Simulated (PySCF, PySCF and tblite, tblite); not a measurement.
# C7H11N: a path driven as pyramidal inversion, and NMR exchange

How fast is pyramidal inversion in C7H11N (`C=C[C@H]1CCN1C=C`), and when do the exchanging lines merge?

Computed with tblite 0.8.0 (tight binding) and PySCF 2.14.0 (DFT, with response routines of our own); each step states its level. Atoms count from 0 throughout.

### Step 1. The molecule as given

19 atoms, charge 0, multiplicity 1; geometry from: force field or distance geometry start.

Bonds of the start (Å): C0–C1 1.32, C0–H8 1.09, C0–H9 1.09, C1–C2 1.49, C1–H10 1.10, C2–C3 1.54, C2–H11 1.10, C2–N5 1.42, C3–C4 1.54, C3–H12 1.09, C3–H13 1.09, C4–H14 1.10, C4–H15 1.10, C4–N5 1.44, C6–C7 1.34, C6–H16 1.08, C7–H17 1.09, C7–H18 1.08, N5–C6 1.37.

### Step 2. GFN2-xTB relaxation, start minimum

Job settings and geometry (Å):

```
{"job": {"xc": "GFN2-xTB", "basis": "xTB", "kind": "relax"}, "charge": 0, "multiplicity": 1}
C     -2.621700    -0.724100    -1.065600
C     -1.430400    -0.714000    -0.490300
C     -0.557800     0.489300    -0.533600
C     -0.730900     1.483600     0.630200
C      0.516800     0.816900     1.246900
N      0.762800     0.274900    -0.059400
C      1.706100    -0.627300    -0.466900
C      2.824500    -0.996200     0.179500
H     -3.255100    -1.608000    -1.024200
H     -3.020200     0.144200    -1.588500
H     -1.069500    -1.602700     0.039500
H     -0.563100     0.968400    -1.522000
H     -0.597800     2.528900     0.370200
H     -1.634900     1.386100     1.238400
H      1.290500     1.515300     1.585200
H      0.320800     0.048200     2.003400
H      1.478100    -1.058600    -1.432600
H      3.489000    -1.735900    -0.263100
H      3.082800    -0.579700     1.145500
```

Launch:

```
$ OMP_NUM_THREADS=1 python ens_run.py task.json out
```

One launch serves the whole session.

The program printed:

```text
step      E/eV     max force
  0    -637.80310    1.725
  1    -637.86567    0.558
  2    -637.88588    0.285
  3    -637.89993    0.274
  4    -637.90724    0.249
  5    -637.91226    0.160
  6    -637.91448    0.134
  7    -637.91659    0.108
  8    -637.91844    0.101
  9    -637.91996    0.103
 10    -637.92126    0.087
 11    -637.92259    0.090
 12    -637.92437    0.104
 13    -637.92649    0.146
 14    -637.92919    0.158
 15    -637.93216    0.134
 16    -637.93500    0.111
 17    -637.93744    0.114
 18    -637.93956    0.096
 19    -637.94137    0.096
 20    -637.94286    0.102
 21    -637.94435    0.109
 22    -637.94623    0.112
 23    -637.94858    0.114
 24    -637.95101    0.108
 25    -637.95309    0.095
 26    -637.95490    0.104
 27    -637.95666    0.100
 28    -637.95835    0.118
 29    -637.95980    0.106
 30    -637.96117    0.087
 31    -637.96273    0.101
 32    -637.96449    0.098
 33    -637.96608    0.102
 34    -637.96726    0.076
 35    -637.96824    0.068
 36    -637.96919    0.077
 37    -637.97006    0.068
 38    -637.97075    0.061
 39    -637.97132    0.056
 40    -637.97188    0.065
 41    -637.97246    0.094
 42    -637.97311    0.085
 43    -637.97394    0.060
 44    -637.97464    0.058
 45    -637.97541    0.060
 46    -637.97623    0.076
 47    -637.97714    0.071
 48    -637.97816    0.084
 49    -637.97916    0.073
 50    -637.98000    0.068
 51    -637.98067    0.059
 52    -637.98124    0.056
 53    -637.98172    0.050
 54    -637.98209    0.053
 55    -637.98245    0.059
 56    -637.98282    0.054
 57    -637.98319    0.046
 58    -637.98347    0.047
 59    -637.98367    0.036
 60    -637.98388    0.043
 61    -637.98415    0.043
 62    -637.98446    0.045
 63    -637.98474    0.033
 64    -637.98498    0.038
 65    -637.98528    0.051
 66    -637.98567    0.051
 67    -637.98605    0.043
 68    -637.98635    0.039
 69    -637.98662    0.040
 70    -637.98701    0.069
 71    -637.98754    0.072
 72    -637.98810    0.058
 73    -637.98853    0.045
 74    -637.98881    0.045
 75    -637.98908    0.055
 76    -637.98942    0.041
 77    -637.98977    0.038
 78    -637.99002    0.048
 79    -637.99031    0.048
 80    -637.99070    0.054
 81    -637.99111    0.054
 82    -637.99152    0.041
 83    -637.99188    0.052
 84    -637.99232    0.055
 85    -637.99290    0.054
 86    -637.99353    0.055
 87    -637.99412    0.059
 88    -637.99467    0.108
 89    -637.99504    0.069
 90    -637.99553    0.046
 91    -637.99588    0.035
 92    -637.99607    0.043
 93    -637.99622    0.048
 94    -637.99637    0.057
 95    -637.99646    0.023
 96    -637.99651    0.014
 97    -637.99654    0.021
 98    -637.99658    0.022
 99    -637.99662    0.017
100    -637.99666    0.014
101    -637.99669    0.016
102    -637.99673    0.024
103    -637.99676    0.021
104    -637.99680    0.013
105    -637.99684    0.014
106    -637.99687    0.022
107    -637.99691    0.032
108    -637.99694    0.023
109    -637.99697    0.020
110    -637.99699    0.010
111    -637.99701    0.011
112    -637.99703    0.012
113    -637.99705    0.010
114    -637.99707    0.011
115    -637.99709    0.013
116    -637.99711    0.014
117    -637.99713    0.010
118    -637.99714    0.008
119    -637.99716    0.009
120    -637.99717    0.009
121    -637.99718    0.007
122    -637.99718    0.005
123    -637.99719    0.007
124    -637.99720    0.008
125    -637.99721    0.009
126    -637.99721    0.008
127    -637.99722    0.008
128    -637.99723    0.009
129    -637.99724    0.008
130    -637.99725    0.007
131    -637.99726    0.007
132    -637.99727    0.010
133    -637.99729    0.009
134    -637.99730    0.008
135    -637.99731    0.011
136    -637.99733    0.012
137    -637.99735    0.015
138    -637.99737    0.011
139    -637.99738    0.006
140    -637.99738    0.005
141    -637.99739    0.007
142    -637.99739    0.005
143    -637.99739    0.003
```

The energy fell by 0.194 eV, and the atoms moved 0.40 Å (root mean square).

### Step 3. Relaxed scan, inversion

Job settings and geometry (Å):

```
{"job": {"xc": "GFN2-xTB", "basis": "xTB", "coordinate": [["t", [2, 4, 6, 5], 0.3333333333333333], ["t", [4, 6, 2, 5], 0.3333333333333333], ["t", [6, 2, 4, 5], 0.3333333333333333]], "kind": "drive"}, "charge": 0, "multiplicity": 1}
C     -2.373974    -0.900295    -1.341403
C     -1.478972    -0.606241    -0.416612
C     -0.639793     0.629014    -0.418332
C     -0.719421     1.459028     0.883187
C      0.716763     1.012432     1.181426
N      0.777479     0.408516    -0.137701
C      1.512817    -0.686208    -0.500059
C      2.589341    -1.136634     0.137496
H     -2.960372    -1.802394    -1.302889
H     -2.560881    -0.244213    -2.176101
H     -1.297365    -1.278376     0.412303
H     -0.798955     1.196585    -1.342473
H     -0.828984     2.526442     0.714728
H     -1.471782     1.121411     1.591327
H      1.450909     1.809236     1.324114
H      0.806573     0.293105     2.003335
H      1.163851    -1.149102    -1.414953
H      3.153900    -1.964943    -0.246518
H      2.949061    -0.678112     1.041662
```

The program printed:

```text
point  coordinate     E/eV
  0     18.200     -637.98890
  1     12.300     -637.97682
  2      6.100     -637.96665
  3      0.100     -637.96159
  4     -6.100     -637.96373
  5    -12.100     -637.96879
  6    -18.100     -637.98015
  7    -23.900     -637.98645
```

The highest point is number 3, 0.6 kcal/mol above the first.

### Step 4. Nudged elastic band, leg 1

Changed since step 3:

```diff
@@ -1,2 +1,2 @@
-{"job": {"xc": "GFN2-xTB", "basis": "xTB", "coordinate": [["t", [2, 4, 6, 5], 0.3333333333333333], ["t", [4, 6, 2, 5], 0.3333333333333333], ["t", [6, 2, 4, 5], 0.3333333333333333]], "kind": "drive"}, "charge": 0, "multiplicity": 1}
+{"job": {"xc": "GFN2-xTB", "basis": "xTB", "kind": "neb"}, "charge": 0, "multiplicity": 1}
 C     -2.373974    -0.900295    -1.341403
```

The program printed:

```text
image   E - E0 / eV
  0       0.0000
  1       0.0163
  2       0.0294
  3       0.0367
  4       0.0278
  5       0.0146
  6       0.0093
```

The highest point is number 3, 0.8 kcal/mol above the first.

### Step 5. Saddle search, leg 1

Job settings and geometry (Å):

```
{"job": {"xc": "GFN2-xTB", "basis": "xTB", "kind": "saddle"}, "charge": 0, "multiplicity": 1}
C     -2.481004    -0.837039    -1.391232
C     -1.648331    -0.603541    -0.394970
C     -0.650312     0.508988    -0.361127
C     -0.715217     1.443306     0.871451
C      0.696420     0.964151     1.240901
N      0.660463     0.094722     0.091842
C      1.574802    -0.749873    -0.448424
C      2.762944    -1.043026     0.074646
H     -3.170689    -1.663975    -1.374990
H     -2.506824    -0.211475    -2.269013
H     -1.629629    -1.248841     0.473303
H     -0.638837     1.037977    -1.324329
H     -0.796918     2.499693     0.632046
H     -1.484309     1.170566     1.589121
H      1.479462     1.728900     1.185545
H      0.781051     0.440340     2.199284
H      1.242584    -1.190643    -1.380164
H      3.429590    -1.724264    -0.418035
H      3.094756    -0.615967     1.004144
```

The program printed:

```text
step      E/eV     max force
  0    -637.96065   0.0495
  1    -637.96293   0.0761
  2    -637.96307   0.0322
  3    -637.96310   0.0032
lowest wavenumbers (cm-1): -110.3 52.9 96.0 178.1 186.3 275.5
```

Point group C1; 1 imaginary mode, 110i cm⁻¹, carried by N5, C7. Steps downhill from it reached both ends.

### Step 6. Shieldings, start: BP86/pcSseg-1 in methanol

Job settings and geometry (Å):

```
{"job": {"kind": "nmr", "xc": "BP86", "basis": "pcSseg-1", "solvent": "methanol", "pop": false}, "charge": 0, "multiplicity": 1}
C     -2.373974    -0.900295    -1.341403
C     -1.478972    -0.606241    -0.416612
C     -0.639793     0.629014    -0.418332
C     -0.719421     1.459028     0.883187
C      0.716763     1.012432     1.181426
N      0.777479     0.408516    -0.137701
C      1.512817    -0.686208    -0.500059
C      2.589341    -1.136634     0.137496
H     -2.960372    -1.802394    -1.302889
H     -2.560881    -0.244213    -2.176101
H     -1.297365    -1.278376     0.412303
H     -0.798955     1.196585    -1.342473
H     -0.828984     2.526442     0.714728
H     -1.471782     1.121411     1.591327
H      1.450909     1.809236     1.324114
H      0.806573     0.293105     2.003335
H      1.163851    -1.149102    -1.414953
H      3.153900    -1.964943    -0.246518
H      2.949061    -0.678112     1.041662
```

The program printed:

```text
coarse grid: 15488 points
cycle   1  E = -327.8307273929  dE =  8.773e-01  |g| = 6.091e-01  |ddm| = 3.962e+00
cycle   2  E = -327.7361083041  dE =  9.462e-02  |g| = 8.402e-01  |ddm| = 1.299e+00
cycle   3  E = -327.9248670992  dE = -1.888e-01  |g| = 1.855e-01  |ddm| = 8.438e-01
cycle   4  E = -327.9333739407  dE = -8.507e-03  |g| = 4.773e-02  |ddm| = 2.048e-01
cycle   5  E = -327.9338545329  dE = -4.806e-04  |g| = 1.737e-02  |ddm| = 5.527e-02
cycle   6  E = -327.9339101716  dE = -5.564e-05  |g| = 6.706e-03  |ddm| = 1.644e-02
cycle   7  E = -327.9339206704  dE = -1.050e-05  |g| = 1.698e-03  |ddm| = 5.576e-03
cycle   8  E = -327.9339213445  dE = -6.741e-07  |g| = 5.466e-04  |ddm| = 1.649e-03
final grid: 148544 points
cycle   9  E = -328.0003391193  dE = -7.050e-05  |g| = 6.732e-03  |ddm| = 4.491e-02
cycle  10  E = -328.0003250383  dE =  1.408e-05  |g| = 9.825e-03  |ddm| = 1.506e-02
cycle  11  E = -328.0003502647  dE = -2.523e-05  |g| = 1.800e-03  |ddm| = 9.533e-03
cycle  12  E = -328.0003511498  dE = -8.851e-07  |g| = 3.461e-04  |ddm| = 1.607e-03
cycle  13  E = -328.0003512068  dE = -5.699e-08  |g| = 1.924e-04  |ddm| = 3.879e-04
cycle  14  E = -328.0003511802  dE =  2.661e-08  |g| = 4.438e-05  |ddm| = 1.783e-04
cycle  15  E = -328.0003511806  dE = -4.111e-10  |g| = 1.841e-05  |ddm| = 5.354e-05
converged SCF energy = -328.0003511806

GIAO shielding tensors (ppm)
atom      isotropic    diamagn.    paramagn.     s11        s22        s33       span
  0 C       61.815     253.835    -192.020    -43.588     70.651    158.382    201.971
  1 C       32.408     256.712    -224.305    -83.494     34.960    145.756    229.250
  2 C      110.120     247.786    -137.666     96.662     99.667    134.031     37.368
  3 C      157.498     255.367     -97.869    140.933    154.510    177.051     36.118
  4 C      130.814     249.538    -118.724    112.418    114.506    165.517     53.099
  5 N      154.832     328.911    -174.079    120.804    159.723    183.969     63.165
  6 C       37.443     253.796    -216.352    -68.348     49.662    131.017    199.365
  7 C      105.934     255.344    -149.410     26.344    119.648    171.810    145.465
  8 H       26.284      29.183      -2.899     23.358     25.525     29.970      6.612
  9 H       26.183      31.354      -5.170     22.841     25.755     29.954      7.113
 10 H       25.279      33.559      -8.280     21.641     25.039     29.159      7.517
 11 H       27.054      33.005      -5.950     24.386     25.855     30.923      6.536
 12 H       28.934      30.977      -2.043     26.377     26.505     33.921      7.544
 13 H       29.859      31.584      -1.725     26.987     28.192     34.398      7.411
 14 H       27.742      30.108      -2.366     24.440     25.542     33.245      8.805
 15 H       27.934      32.136      -4.202     25.128     26.929     31.743      6.615
 16 H       25.274      32.553      -7.280     22.877     24.148     28.796      5.919
 17 H       27.947      29.644      -1.697     25.801     26.353     31.687      5.886
 18 H       28.190      32.327      -4.137     25.503     26.097     32.971      7.468
```

It took 24 s on 1 thread of Arm Neoverse V1, shared host; peak memory 0.77 GiB.

Key values: HOMO -4.70 eV, LUMO -0.97 eV; dipole 2.45 D.

### Step 7. Shieldings, saddle of leg 1: BP86/pcSseg-1 in methanol

Job settings and geometry (Å):

```
{"job": {"kind": "nmr", "xc": "BP86", "basis": "pcSseg-1", "solvent": "methanol", "pop": false}, "charge": 0, "multiplicity": 1}
C     -2.506819    -0.812173    -1.384037
C     -1.650675    -0.611361    -0.399734
C     -0.643492     0.493219    -0.371446
C     -0.715891     1.428432     0.859986
C      0.693654     0.950026     1.237744
N      0.672154     0.092270     0.079512
C      1.589827    -0.761417    -0.440976
C      2.787185    -1.019270     0.080835
H     -3.221001    -1.617542    -1.365977
H     -2.531724    -0.172053    -2.251170
H     -1.631334    -1.264585     0.462523
H     -0.635421     1.019917    -1.335918
H     -0.793675     2.484603     0.619092
H     -1.491877     1.158595     1.571505
H      1.473073     1.719531     1.204456
H      0.769829     0.412358     2.189187
H      1.253828    -1.241321    -1.351905
H      3.458039    -1.711463    -0.390370
H      3.124320    -0.547765     0.986693
```

The program printed:

```text
coarse grid: 15488 points
cycle   1  E = -327.8271088463  dE =  8.987e-01  |g| = 6.187e-01  |ddm| = 3.969e+00
cycle   2  E = -327.7189942727  dE =  1.081e-01  |g| = 8.711e-01  |ddm| = 1.350e+00
cycle   3  E = -327.9232077254  dE = -2.042e-01  |g| = 2.012e-01  |ddm| = 9.071e-01
cycle   4  E = -327.9333137256  dE = -1.011e-02  |g| = 4.434e-02  |ddm| = 2.169e-01
cycle   5  E = -327.9336870701  dE = -3.733e-04  |g| = 2.068e-02  |ddm| = 5.455e-02
cycle   6  E = -327.9337729109  dE = -8.584e-05  |g| = 5.896e-03  |ddm| = 1.741e-02
cycle   7  E = -327.9337804772  dE = -7.566e-06  |g| = 2.116e-03  |ddm| = 5.111e-03
final grid: 148544 points
cycle   8  E = -328.0005678442  dE = -6.787e-05  |g| = 7.296e-03  |ddm| = 5.164e-02
cycle   9  E = -328.0005392052  dE =  2.864e-05  |g| = 1.276e-02  |ddm| = 1.534e-02
cycle  10  E = -328.0005798496  dE = -4.064e-05  |g| = 2.472e-03  |ddm| = 1.016e-02
cycle  11  E = -328.0005816345  dE = -1.785e-06  |g| = 3.204e-04  |ddm| = 2.261e-03
cycle  12  E = -328.0005817035  dE = -6.898e-08  |g| = 2.570e-04  |ddm| = 4.741e-04
cycle  13  E = -328.0005817180  dE = -1.453e-08  |g| = 5.213e-05  |ddm| = 2.421e-04
cycle  14  E = -328.0005816582  dE =  5.975e-08  |g| = 1.816e-05  |ddm| = 5.501e-05
cycle  15  E = -328.0005816845  dE = -2.628e-08  |g| = 3.390e-06  |ddm| = 1.562e-05
cycle  16  E = -328.0005816845  dE = -1.592e-12  |g| = 1.564e-06  |ddm| = 3.736e-06
converged SCF energy = -328.0005816845

GIAO shielding tensors (ppm)
atom      isotropic    diamagn.    paramagn.     s11        s22        s33       span
  0 C       62.251     253.899    -191.648    -43.105     70.471    159.388    202.493
  1 C       31.014     255.064    -224.050    -82.956     39.540    136.458    219.415
  2 C      111.548     246.117    -134.569     95.166    105.347    134.131     38.965
  3 C      157.508     256.377     -98.869    141.846    153.195    177.482     35.637
  4 C      134.019     247.895    -113.876    117.383    121.168    163.505     46.122
  5 N      155.779     329.801    -174.022    126.678    153.882    186.777     60.099
  6 C       42.753     252.996    -210.244    -60.437     56.496    132.199    192.636
  7 C      112.167     255.155    -142.988     37.329    127.237    171.935    134.606
  8 H       26.300      28.744      -2.444     23.465     25.550     29.885      6.420
  9 H       26.191      31.522      -5.332     22.857     25.663     30.051      7.194
 10 H       25.335      33.025      -7.691     21.933     25.300     28.771      6.837
 11 H       26.997      33.094      -6.097     24.609     25.791     30.592      5.983
 12 H       29.078      31.037      -1.959     26.313     26.842     34.078      7.765
 13 H       29.689      31.890      -2.201     27.071     27.944     34.051      6.980
 14 H       27.822      30.329      -2.507     24.666     25.909     32.890      8.223
 15 H       27.689      31.006      -3.317     24.494     25.751     32.822      8.328
 16 H       25.461      32.559      -7.098     23.110     24.401     28.872      5.762
 17 H       28.253      29.495      -1.242     26.186     26.436     32.139      5.953
 18 H       28.476      32.407      -3.931     26.006     26.115     33.307      7.301
```

Wall time 34 s (1 thread of Arm Neoverse V1, shared host); peak memory 0.82 GiB.

Key values: HOMO -4.50 eV, LUMO -0.97 eV; dipole 2.74 D.

The fields below are evaluated on a grid from the run's orbitals.

Frontier orbitals at BP86/pcSseg-1, with the share of their density that lies nearest to each atom:

```csv
orbital,energy (eV),lies on
HOMO,-4.50,N5 35 %; C7 31 %; C6 7 %
LUMO,-0.97,"C0, C1 about 30 % each; H8, H9 about 8 % each; H10 7 %"
```

ELF in a plane through or near 8 of the atoms.

Ten even steps from ' ' (0.00) to '@' (1.00):
```
                                                        
                                                        
                                                        
                                                        
                ......    ..::----::                    
                ==**++----====****==..                  
              ..**%%%%--**@@::--##++..                  
                ==##**##::%%==--**::                    
          ....    ::==####::--##**::..::====..          
        ++@@@@##    --**::##**==%%%%****##++--..        
        ##@@@@@@--..==##==##****@@++++%%##++--..        
        --##@@====%%::**##--..--**++%%++==++==..        
          --**--::%%--==**..    ++##%%++..##**--        
        --%%@@@@++++++%%@@**    ==####****##**--        
        ##@@@@@@++  ::%%@@%%    ..++++--------          
        ++@@@@@@--    ==##++      ..::....              
          ::==::                                        
                                                        
                                                        
                                                        
```
The map spans 12.1 Å across and 10.1 Å up, centred on the molecule. Atoms in the plane (x, y in Å): C0 (2.8, -1.0), C3 (0.5, 1.8), C4 (-1.0, 1.4), N5 (-0.7, 0.0), C6 (-1.4, -1.1), C7 (-2.7, -1.2), H17 (-3.2, -2.2), H18 (-3.3, -0.4).

On the surface of density 0.002 e/bohr³ the electrostatic potential runs from -1.32 V near C7 to 0.90 V near H12.

(Continued in part 2 of 2.)
